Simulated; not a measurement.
# HgW3: a trial structure relaxed

Aim: relax a trial structure of HgW3 and see where it ends.

Method: DFT PBE, scalar-relativistic, plane waves, PAW.

2 further runs of the same task are left out: 1 that didn't finish, 1 set aside as unsound or not needed.

**1. The starting structure**

Symmetry: I4/mmm, No. 139, tetragonal system. The conventional cell has a = 5.374 Å, b = 5.374 Å, c = 5.721 Å, α = 90.00°, β = 90.00°, γ = 90.00°. Around Hg (site symmetry 4/mmm) lie 6 W at 2.69 to 2.86 Å. W (site symmetry mmm) is surrounded by 2 Hg at 2.69 Å and 4 W at 2.69 to 2.86 Å. W (site symmetry 4/mmm) has 4 W at 2.69 Å and 2 Hg at 2.86 Å in its first shell of neighbours.

Coordinates:

```cif
data_structure
_symmetry_space_group_name_H-M 'P 1'
_symmetry_Int_Tables_number 1
_cell_length_a 4.7560
_cell_length_b 4.7560
_cell_length_c 4.7560
_cell_angle_alpha 111.204
_cell_angle_beta 111.204
_cell_angle_gamma 106.058
_cell_volume 82.59
loop_
_atom_site_label
_atom_site_type_symbol
_atom_site_fract_x
_atom_site_fract_y
_atom_site_fract_z
_atom_site_occupancy
Hg1 Hg 0.00000 0.00000 0.00000 1
W1 W 0.50000 0.00000 0.50000 1
W2 W 0.00000 0.50000 0.50000 1
W3 W 0.50000 0.50000 0.00000 1
```

The cell is invented: random cell by space group and Wyckoff sites (I4/mmm, No. 139). Lengths come from tabulated atomic sizes and are only a guess.

**2. The guess as it stands, on a coarse mesh**

input.yaml reads:

```yaml
crystal:
  lattice:
    - [-2.68682351, 2.68682351, 2.86030143]
    - [2.68682351, -2.68682351, 2.86030143]
    - [2.68682351, 2.68682351, -2.86030143]
  atoms:
    - { symbol: Hg, position: [0.0, 0.0, 0.0] }
    - { symbol: W, position: [0.5, 0.0, 0.5] }
    - { symbol: W, position: [0.0, 0.5, 0.5] }
    - { symbol: W, position: [0.5, 0.5, 0.0] }
basis:
  ecutwfc: 420
kpoints:
  mp_grid: { grid: [4, 4, 4] }
hamiltonian:
  xc: pbe
scf:
  occupations: { method: gaussian, width: 0.1 }
  lower_state_search: "off"
output:
  forces: true
  stress: true
  eigenvalues: true
```

On the command line:

```bash
$ dft run input.yaml --threads 1 --pin off --max-ram 2560MiB --backend cpu --events-out ev --progress --plain --runs-dir out
```

Output, shortened:

```text
[...]
SCF converged after 7 iterations
Free energy (F): -44960.542254 eV
[...]
E sigma→0 (E₀):  -44960.526450 eV
Entropy (-TS):   -0.031609 eV (-7.902 meV/atom)
Fermi energy:    16.793437 eV
[...]
--- Forces (eV/Å), atoms counted from 1 ---
  atom   1  Hg    -0.00000000     0.00000000     0.00000000
  atom   2  W      0.00000000     0.00000000    -0.00000000
  atom   3  W      0.00000000    -0.00000000    -0.00000000
  atom   4  W      0.00000000    -0.00000000     0.00000000
[...]
--- Stress (GPa, compression-positive) ---
       -1.334478      -0.000000      -0.000000
       -0.000000      -1.334478      -0.000000
       -0.000000       0.000000     -17.805660
  P = ⅓ Tr σ = -6.8249 GPa (-68.249 kbar)
--- Band table (eV; the first three rows and the last of 13) ---
[...]
```

It took 1.7 s on 1 thread of AMD EPYC 7B13 (Zen 3), shared host; peak memory 0.41 GiB.

From the probe: pressure -6.8 GPa, largest force 0.00 eV/Å, gap on this mesh none (metal). A guess like this is first relaxed loosely on the coarse mesh.

**3. Coarse relaxation**

input.yaml: that of step 2 with these lines changed.

```diff
@@ -23 +23,6 @@
   eigenvalues: true
+relax:
+  adjacent_minimum: "off"
+  f_tol: 0.04
+  max_steps: 70
+  cell: { stress_tol: 0.4 }
```

On the command line:

```bash
$ dft run input.yaml --threads 1 --pin off --max-ram 2560MiB --backend cpu --events-out ev --progress --plain --runs-dir out
```

Output:

```text
Warning: RAYON_NUM_THREADS=1 ignored (pool sized by the plan → 1); use --threads N
Engine: dft, x86_64-unknown-linux-gnu
Pseudopotentials: kind: paw
Pseudopotential: Hg, paw, valence charge 20, recommended cutoff 420 eV (normal), Hg.paw
Pseudopotential: W, paw, valence charge 14, recommended cutoff 420 eV (normal), W.paw
Functional definition: PBE
  parameter kappa = 0.804
  parameter beta = 0.06672455060314922
  exchange = pbe_x(kappa = kappa, mu = beta*pi^2/3)
  correlation = pbe_c(beta = beta)
Crystal: 4 atoms, lattice volume = 82.594 Å³
Basis set: ecut = 420 eV, 1577 PW (Γ), exchange–correlation on 64×64×64 points (8 copies of the dense FFT grid, shifted against one another)
Bands: 38, of which v1, the nominal top of the filled ones, is band 31 counted from 1 (30 counted from 0)
Symmetry: 16 space group operations
Space group: I4/mmm (ITA 139), of the structure as read, at distance tolerance 4.4e-5 Å
k-points: 13 of 64
Non-local potential: Hg, projectors of the file, l = 0: 3, l = 1: 2, l = 2: 2, l = 3: 1
Non-local potential: W, projectors of the file, l = 0: 3, l = 1: 2, l = 2: 2, l = 3: 1
PAW form: soft (Blöchl's): semilocal exchange-correlation on the pseudo side does not see the compensation charge
PAW one-centre angular grid: Hg, 590 points (default); XC on 64 Gauss nodes
PAW one-centre angular grid: W, 590 points (default); XC on 64 Gauss nodes
Initial density: superposition of atomic densities (neutral atoms: chi_scale 0, normalization atom), corrected by the library's trained network
Initial wavefunctions: pseudopotential atomic-orbital guess
Functional: x = pbe(κ = 0.804, μ = 0.2195149727645171), c = pbe(β = 0.06672455060314922)
SCF iter   1: F=—  HF=-44960.593436 eV  |F-HF|=—  |Δ(HF+E_count)|=         —  Δρ=1.45e-2  dr2=3.14e-1  ethr=1.77e-3  ⟨swp⟩=5.3  Hψ=1617  notcnv=0
preconditioner: auto → Kerker (q_TF=auto, 2.601 Å⁻¹)  [metal: Δε(μ)=0.057 eV  Ē_g=5.858 eV  σ=0.100 eV  W_gap=0.29  n_scr=18 (ndim 8)  ℏωp=22.4 eV  f_vac=0.000  D(μ)=4.61/eV (n_scr^D=42)]
SCF iter   2: F=—  HF=-44960.558262 eV  |F-HF|=—  |Δ(HF+E_count)|=   3.52e-2  Δρ=7.84e-3  dr2=9.11e-2  ethr=5.06e-4  ⟨swp⟩=1.0  Hψ=598  notcnv=0
SCF iter   3: F=—  HF=-44960.542495 eV  |F-HF|=—  |Δ(HF+E_count)|=   1.58e-2  Δρ=1.54e-3  dr2=2.39e-3  ethr=1.47e-4  ⟨swp⟩=2.0  Hψ=538  notcnv=0
SCF iter   4: F=—  HF=-44960.542295 eV  |F-HF|=—  |Δ(HF+E_count)|=   2.00e-4  Δρ=5.58e-4  dr2=5.20e-4  ethr=3.86e-6  ⟨swp⟩=2.0  Hψ=634  notcnv=0
SCF iter   5: F=—  HF=-44960.542244 eV  |F-HF|=—  |Δ(HF+E_count)|=   5.10e-5  Δρ=1.18e-4  dr2=1.87e-5  ethr=8.39e-7  ⟨swp⟩=1.7  Hψ=481  notcnv=0
SCF iter   6: F=—  HF=-44960.542254 eV  |F-HF|=—  |Δ(HF+E_count)|=   1.06e-5  Δρ=1.67e-5  dr2=2.19e-7  ethr=3.01e-8  ⟨swp⟩=2.1  Hψ=642  notcnv=0  defer=6
SCF iter   7: F=-44960.542254 eV  HF=-44960.542254 eV  |F-HF|=1.67e-9  |Δ(HF+E_count)|=   4.48e-8  Δρ=3.88e-6  dr2=9.79e-9  ethr=1.61e-10  ⟨swp⟩=8.5  Hψ=1958  notcnv=0
SCF 1 converged in 7 iterations: F = -44960.542254 eV  dr2 = 9.79e-9
relax step   1: F+E_penalty+E_count = -44960.54225444 eV  Δ(F+E_penalty+E_count) = +0.000e0 eV  max|allowed force component| = 3.580e-28 eV/Å  Δτ_max = 0.0000 Å  P = -6.825 GPa  Ω = 82.594 Å³  (7 SCF iters, dr2 threshold 1.00e-7 eV, accepted)
Crystal: 4 atoms, lattice volume = 78.092 Å³
Basis set: ecut = 420 eV, 1521 PW (Γ), exchange–correlation on 64×64×64 points (8 copies of the dense FFT grid, shifted against one another)
Initial density: handed on by an earlier stage of this run
Initial wavefunctions: those handed on with the density
iter 1 solved again at ethr=1.39e-4 eV; its pass at ethr=3.10e-3 eV (dr2=8.60e-2 eV) is discarded
SCF iter   1: F=—  HF=-44960.839099 eV  |F-HF|=—  |Δ(HF+E_count)|=         —  Δρ=8.70e-3  dr2=8.78e-2  ethr=1.39e-4  ⟨swp⟩=1.0  Hψ=2291  notcnv=0
preconditioner: auto → Kerker (q_TF=auto, 2.625 Å⁻¹)  [metal: Δε(μ)=0.017 eV  Ē_g=6.122 eV  σ=0.100 eV  W_gap=0.09  n_scr=18 (ndim 8)  ℏωp=23.0 eV  f_vac=0.000  D(μ)=6.57/eV (n_scr^D=78)]
SCF iter   2: F=—  HF=-44960.825394 eV  |F-HF|=—  |Δ(HF+E_count)|=   1.37e-2  Δρ=4.62e-3  dr2=2.61e-2  ethr=1.39e-4  ⟨swp⟩=1.0  Hψ=494  notcnv=0
SCF iter   3: F=—  HF=-44960.818893 eV  |F-HF|=—  |Δ(HF+E_count)|=   6.50e-3  Δρ=7.96e-4  dr2=6.60e-4  ethr=4.21e-5  ⟨swp⟩=2.1  Hψ=639  notcnv=0
SCF iter   4: F=—  HF=-44960.818748 eV  |F-HF|=—  |Δ(HF+E_count)|=   1.45e-4  Δρ=1.90e-4  dr2=2.78e-5  ethr=1.06e-6  ⟨swp⟩=1.9  Hψ=706  notcnv=0
SCF iter   5: F=—  HF=-44960.818754 eV  |F-HF|=—  |Δ(HF+E_count)|=   5.93e-6  Δρ=4.13e-5  dr2=1.18e-6  ethr=4.48e-8  ⟨swp⟩=2.1  Hψ=815  notcnv=0
SCF iter   6: F=-44960.818754 eV  HF=-44960.818754 eV  |F-HF|=1.30e-9  |Δ(HF+E_count)|=   8.36e-8  Δρ=8.26e-6  dr2=4.07e-8  ethr=6.45e-10  ⟨swp⟩=6.5  Hψ=1901  notcnv=0
SCF 2 converged in 6 iterations: F = -44960.818754 eV  dr2 = 4.07e-8
relax step   2: F+E_penalty+E_count = -44960.81875379 eV  Δ(F+E_penalty+E_count) = -2.765e-1 eV  max|allowed force component| = 2.812e-29 eV/Å  Δτ_max = 0.0000 Å  P = +1.054 GPa  Ω = 78.092 Å³  energy of the carried Pulay correction = +1.401e-3 eV  (6 SCF iters, dr2 threshold 4.00e-7 eV, accepted)
Crystal: 4 atoms, lattice volume = 78.408 Å³
Basis set: ecut = 420 eV, 1505 PW (Γ), exchange–correlation on 64×64×64 points (8 copies of the dense FFT grid, shifted against one another)
iter 1 solved again at ethr=2.09e-5 eV; its pass at ethr=3.10e-3 eV (dr2=1.30e-2 eV) is discarded
SCF iter   1: F=—  HF=-44960.835331 eV  |F-HF|=—  |Δ(HF+E_count)|=         —  Δρ=3.60e-3  dr2=1.32e-2  ethr=2.09e-5  ⟨swp⟩=1.2  Hψ=2143  notcnv=0
preconditioner: auto → Kerker (q_TF=auto, 2.624 Å⁻¹)  [metal: Δε(μ)=0.014 eV  Ē_g=6.181 eV  σ=0.100 eV  W_gap=0.08  n_scr=18 (ndim 8)  ℏωp=23.0 eV  f_vac=0.000  D(μ)=6.74/eV (n_scr^D=78)]
SCF iter   2: F=—  HF=-44960.833181 eV  |F-HF|=—  |Δ(HF+E_count)|=   2.15e-3  Δρ=1.88e-3  dr2=3.65e-3  ethr=2.09e-5  ⟨swp⟩=1.0  Hψ=494  notcnv=0
SCF iter   3: F=—  HF=-44960.832292 eV  |F-HF|=—  |Δ(HF+E_count)|=   8.88e-4  Δρ=2.82e-4  dr2=4.99e-5  ethr=5.89e-6  ⟨swp⟩=2.0  Hψ=600  notcnv=0
SCF iter   4: F=—  HF=-44960.832300 eV  |F-HF|=—  |Δ(HF+E_count)|=   7.65e-6  Δρ=4.81e-5  dr2=1.43e-6  ethr=8.04e-8  ⟨swp⟩=2.2  Hψ=730  notcnv=0
iter 5 did not close the SCF: its close was put off for the readings that it lacked (scf_convergence_deferred on its scf_iter line)
SCF iter   5: F=-44960.832300 eV  HF=-44960.832300 eV  |F-HF|=2.56e-8  |Δ(HF+E_count)|=   2.53e-8  Δρ=1.25e-5  dr2=1.04e-7  ethr=2.31e-9  ⟨swp⟩=2.0  Hψ=738  notcnv=0
SCF iter   6: F=-44960.832300 eV  HF=-44960.832300 eV  |F-HF|=3.13e-10  |Δ(HF+E_count)|=  8.73e-11  Δρ=2.72e-6  dr2=4.25e-9  ethr=1.67e-10  ⟨swp⟩=2.7  Hψ=1671  notcnv=0
the search or the solves at the SCF's close seem to have found levels that the self-consistency loop had missed (the run counts 1). By its estimate they hold under 1e-12 electrons; where the run keeps them, the occupations were computed again with them
SCF 3 converged in 6 iterations: F = -44960.832300 eV  dr2 = 4.25e-9
relax step   3: F+E_penalty+E_count = -44960.83229977 eV  Δ(F+E_penalty+E_count) = -1.355e-2 eV  max|allowed force component| = 3.333e-29 eV/Å  Δτ_max = 0.0000 Å  P = +0.259 GPa  Ω = 78.408 Å³  energy of the carried Pulay correction = +1.272e-3 eV  (6 SCF iters, dr2 threshold 4.00e-7 eV, accepted)
Crystal: 4 atoms, lattice volume = 78.507 Å³
iter 1 solved again at ethr=9.83e-7 eV; its pass at ethr=3.10e-3 eV (dr2=6.10e-4 eV) is discarded
SCF iter   1: F=—  HF=-44960.834559 eV  |F-HF|=—  |Δ(HF+E_count)|=         —  Δρ=9.58e-4  dr2=9.29e-4  ethr=9.83e-7  ⟨swp⟩=2.5  Hψ=2036  notcnv=0
preconditioner: auto → Kerker (q_TF=auto, 2.623 Å⁻¹)  [metal: Δε(μ)=0.028 eV  Ē_g=6.178 eV  σ=0.100 eV  W_gap=0.15  n_scr=18 (ndim 8)  ℏωp=23.0 eV  f_vac=0.000  D(μ)=6.72/eV (n_scr^D=78)]
SCF iter   2: F=—  HF=-44960.834404 eV  |F-HF|=—  |Δ(HF+E_count)|=   1.55e-4  Δρ=4.87e-4  dr2=2.40e-4  ethr=9.83e-7  ⟨swp⟩=1.1  Hψ=495  notcnv=0
SCF iter   3: F=—  HF=-44960.834335 eV  |F-HF|=—  |Δ(HF+E_count)|=   6.87e-5  Δρ=7.76e-5  dr2=4.94e-6  ethr=3.86e-7  ⟨swp⟩=1.5  Hψ=524  notcnv=0
iter 4 did not close the SCF: its close was put off for the readings that it lacked (scf_convergence_deferred on its scf_iter line)
SCF iter   4: F=-44960.834333 eV  HF=-44960.834333 eV  |F-HF|=8.75e-8  |Δ(HF+E_count)|=   1.67e-6  Δρ=1.91e-5  dr2=2.12e-7  ethr=7.97e-9  ⟨swp⟩=2.0  Hψ=682  notcnv=0
iter 5 did not close the SCF: its close was put off for the readings that it lacked (scf_convergence_deferred on its scf_iter line)
SCF iter   5: F=-44960.834333 eV  HF=-44960.834333 eV  |F-HF|=4.09e-9  |Δ(HF+E_count)|=   2.22e-8  Δρ=4.83e-6  dr2=1.47e-8  ethr=3.42e-10  ⟨swp⟩=2.0  Hψ=743  notcnv=0
SCF iter   6: F=-44960.834333 eV  HF=-44960.834333 eV  |F-HF|=4.58e-10  |Δ(HF+E_count)|=  1.60e-10  Δρ=1.14e-6  dr2=1.03e-9  ethr=2.38e-11  ⟨swp⟩=1.7  Hψ=1369  notcnv=0
SCF 4 converged in 6 iterations: F = -44960.834333 eV  dr2 = 1.03e-9
relax step   4: F+E_penalty+E_count = -44960.83433328 eV  Δ(F+E_penalty+E_count) = -2.034e-3 eV  max|allowed force component| = 3.335e-29 eV/Å  Δτ_max = 0.0000 Å  P = +0.023 GPa  Ω = 78.507 Å³  energy of the carried Pulay correction = +1.246e-3 eV  (6 SCF iters, dr2 threshold 4.00e-7 eV, accepted)
Initial wavefunctions: pseudopotential atomic-orbital guess (no wavefunctions were taken with the density)
iter 1 solved again at ethr=4.97e-8 eV; its pass at ethr=3.10e-3 eV (dr2=3.08e-5 eV) is discarded
SCF iter   1: F=—  HF=-44960.833143 eV  |F-HF|=—  |Δ(HF+E_count)|=         —  Δρ=1.83e-4  dr2=2.70e-6  ethr=4.97e-8  ⟨swp⟩=3.7  Hψ=2881  notcnv=0
preconditioner: auto → Kerker (q_TF=auto, 2.623 Å⁻¹)  [metal: Δε(μ)=0.033 eV  Ē_g=6.176 eV  σ=0.100 eV  W_gap=0.18  n_scr=18 (ndim 8)  ℏωp=23.0 eV  f_vac=0.000  D(μ)=6.72/eV (n_scr^D=78)]
SCF iter   2: F=—  HF=-44960.833169 eV  |F-HF|=—  |Δ(HF+E_count)|=   2.60e-5  Δρ=9.55e-5  dr2=7.19e-7  ethr=4.36e-9  ⟨swp⟩=2.5  Hψ=846  notcnv=0
SCF iter   3: F=—  HF=-44960.833177 eV  |F-HF|=—  |Δ(HF+E_count)|=   8.39e-6  Δρ=5.11e-6  dr2=4.76e-9  ethr=1.16e-9  ⟨swp⟩=3.0  Hψ=998  notcnv=0
iter 4 did not close the SCF: its close was put off for the readings that it lacked (scf_convergence_deferred on its scf_iter line)
SCF iter   4: F=-44960.833177 eV  HF=-44960.833177 eV  |F-HF|=2.04e-10  |Δ(HF+E_count)|=   6.05e-9  Δρ=7.38e-7  dr2=2.43e-10  ethr=7.68e-12  ⟨swp⟩=2.0  Hψ=675  notcnv=0
iter 5 did not close the SCF: its close was put off for the readings that it lacked (scf_convergence_deferred on its scf_iter line)
SCF iter   5: F=-44960.833177 eV  HF=-44960.833177 eV  |F-HF|=1.46e-11  |Δ(HF+E_count)|=  2.76e-10  Δρ=1.01e-7  dr2=9.12e-12  ethr=1.00e-12  ⟨swp⟩=1.7  Hψ=509  notcnv=0
SCF iter   6: F=-44960.833177 eV  HF=-44960.833177 eV  |F-HF|=0.00e0  |Δ(HF+E_count)|=  1.46e-11  Δρ=2.58e-8  dr2=7.35e-13  ethr=1.00e-12  ⟨swp⟩=2.0  Hψ=1145  notcnv=0
SCF 5 converged in 6 iterations: F = -44960.833177 eV  dr2 = 7.35e-13
relax step   5: F+E_penalty+E_count = -44960.83317733 eV  Δ(F+E_penalty+E_count) = +1.156e-3 eV  max|allowed force component| = 3.346e-29 eV/Å  Δτ_max = 0.0000 Å  P = +0.022 GPa  Ω = 78.507 Å³  stress off target by 2.44e-2 GPa  SCF on the basis re-selected at this cell (its energy is not comparable with the rows above)  (6 SCF iters)
basis re-selected at this cell: Δ(F+E_penalty+E_count) = +1.156e-3 eV, ΔP = -0.001 GPa vs the last step (what re-selecting the basis moved, of the pressure what is left beyond the Pulay correction that the steps carried, after the strain that the cell walked since its last selection, with what the two solves' SCF thresholds leave and, on support functions, any second-order correction that the steps lacked; it is no measure of the basis error at this ecutwfc). This SCF's stress stands 2.44e-2 GPa from its target on what of the cell is left free (relax.cell.stress_tol is 4.00e-1 GPa) and its largest allowed force component is 3.35e-29 eV/Å (relax.f_tol is 4.00e-2 eV/Å): within both
SCF converged after 6 iterations
Free energy (F): -44960.833177 eV
Harris-Foulkes:  -44960.833177 eV  (|F-HF|=0.00e0)
Internal energy: -44960.799564 eV  (E = F + TS)
E sigma→0 (E₀):  -44960.816371 eV
Entropy (-TS):   -0.033613 eV (-8.403 meV/atom)
Fermi energy:    17.867153 eV
--- Per-component energies (eV) ---
  E_band       = -776.382073
  E_kinetic    = 1945.634622
  E_local      = -4891.119197  (includes V_loc(G=0)·N_el)
  E_nonlocal   = 76.848671
  E_hartree    = 1939.294045
  E_xc         = -1016.321630
  E_vxc        = -972.504414  (∫ρ·V_xc dr)
  E_paw        = -35630.636039  (= ΣΔE_a)
  E_vpaw       = -813.830632  (= ΣTr[D̂ρ^β])
  E_aug_tail   = 0.000753  (compensation charges beyond the density's cutoff)
  E_ewald      = -7384.500790
  E_smearing   = -0.033613  (= −TS)
  E_closure    = 0.000000  (closes the sum)
  Σ components = -44960.833177   (vs F -44960.833177, Δ=0.00e0)
--- Forces (eV/Å), atoms counted from 1 ---
  atom   1  Hg    -0.00000000     0.00000000     0.00000000
  atom   2  W      0.00000000     0.00000000     0.00000000
  atom   3  W      0.00000000     0.00000000     0.00000000
  atom   4  W      0.00000000    -0.00000000    -0.00000000
  max |Σ_I F_I| component: 3.65e-29 eV/Å
--- Stress (GPa, compression-positive) ---
        0.024411       0.000000      -0.000000
        0.000000       0.024411       0.000000
        0.000000       0.000000       0.016180
  P = ⅓ Tr σ = 0.0217 GPa (0.217 kbar)
--- Band table (eV; the first three rows and the last of 13) ---
  k-point 0: bands = ["-98.0849", "-56.1333", "-56.0273", "-56.0273", "-46.5155", "-46.5155", "-46.5154", "-20.6996", "-20.6996", "-20.6995", "-20.5036", "-20.5036", "-20.5036", "-19.7200", "-19.7199", "-19.7199", "8.7199", "9.1690", "9.1692", "9.5720", "9.5721", "9.5721", "14.1815", "14.6652", "14.6653", "14.9529", "14.9529", "14.9529", "19.4472", "19.4473", "19.4473", "20.3380", "20.3381", "20.3381", "20.5971", "20.5973", "21.3749", "21.3751"]
  k-point 1: bands = ["-98.0849", "-56.1198", "-56.0408", "-56.0277", "-46.5154", "-46.5151", "-46.5151", "-20.7012", "-20.5709", "-20.5638", "-20.5133", "-20.5019", "-20.4998", "-19.8740", "-19.8672", "-19.7220", "9.1706", "9.4643", "9.6195", "9.6753", "9.7801", "9.8173", "13.9521", "14.6454", "14.8427", "15.2761", "15.3520", "15.3574", "16.9682", "18.2532", "18.5044", "18.5539", "18.8159", "19.6641", "20.6237", "20.7767", "20.7919", "20.8855"]
  k-point 2: bands = ["-98.0849", "-56.0979", "-56.0628", "-56.0280", "-46.5155", "-46.5147", "-46.5147", "-20.7028", "-20.5347", "-20.5055", "-20.5002", "-20.2293", "-20.2291", "-20.2270", "-20.2061", "-19.7241", "9.2357", "9.7799", "9.8228", "9.9496", "10.0181", "11.5306", "12.4167", "14.2893", "15.0128", "15.5744", "16.2592", "16.7366", "16.7744", "17.0987", "17.5571", "17.6585", "17.8385", "18.2257", "18.4347", "19.3443", "20.2907", "20.7319"]
  k-point 12: bands = ["-98.0849", "-56.0971", "-56.0971", "-55.9936", "-46.5155", "-46.5155", "-46.5155", "-20.7398", "-20.7398", "-20.7398", "-20.4654", "-20.4654", "-20.4653", "-19.7227", "-19.7225", "-19.7225", "9.0932", "9.0933", "9.8828", "9.8829", "9.8829", "10.7824", "13.6560", "13.6562", "15.0057", "15.8423", "15.8424", "15.8424", "16.4378", "16.4380", "16.4380", "18.7729", "18.7729", "18.7730", "20.4664", "20.4667", "21.4249", "21.4250"]
--- Relaxed structure (4 steps of the walk, 4 accepted, 1 SCFs on fresh bases) ---
  F+E_penalty+E_count = -44960.83317733 eV   max|allowed force component| = 3.346e-29 eV/Å   (the final SCF, on the basis selected at the relaxed cell)
  cell:  # Å, volume = 78.5068 Å³
    - [-2.697403194685562, 2.697403194685562, 2.6974641583360994]
    - [2.697403194685562, -2.697403194685562, 2.6974641583360994]
    - [2.697403194685562, 2.697403194685562, -2.6974641583360994]
  atoms:
    - { symbol: Hg, position: [1.7221282571427022e-35, 9.962488326527056e-34, 8.367864531439729e-34] }
    - { symbol: W, position: [0.5, -4.216901226891508e-35, 0.5] }
    - { symbol: W, position: [7.317964109779413e-34, 0.5, 0.5] }
    - { symbol: W, position: [0.5, 0.5, -5.533480272890081e-34] }
```

It took 8.3 s on 1 thread of AMD EPYC 7B13 (Zen 3), shared host; peak memory 0.42 GiB.

Relaxation path:

```
step  energy from step 1 (eV/cell)  largest force component (eV/Å)  pressure (GPa)  volume (Å³)
   1                        0.0000                          0.0000           -6.82        82.59
   2                       -0.2765                          0.0000            1.05        78.09
   3                       -0.2900                          0.0000            0.26        78.41
   4                       -0.2921                          0.0000            0.02        78.51
   5                       -0.2909                          0.0000            0.02        78.51
```

Step 1 is the start. Step 5 repeats the geometry before it on a plane-wave basis chosen anew for that cell, so its energy need not be comparable with the rows above.

Lengths and angles in the start's conventional setting:

|  | before | after | change |
| --- | --- | --- | --- |
| a (Å) | 5.374 | 5.395 | +0.4 % |
| b (Å) | 5.374 | 5.395 | +0.4 % |
| c (Å) | 5.721 | 5.395 | -5.7 % |
| volume (Å³/atom) | 20.65 | 19.63 | -4.9 % |
| shortest distance (Å) | 2.687 | 2.697 | +0.4 % |
| space group (0.01 Å) | I4/mmm | Im-3m | changed |

(Continued in part 2 of 2.)
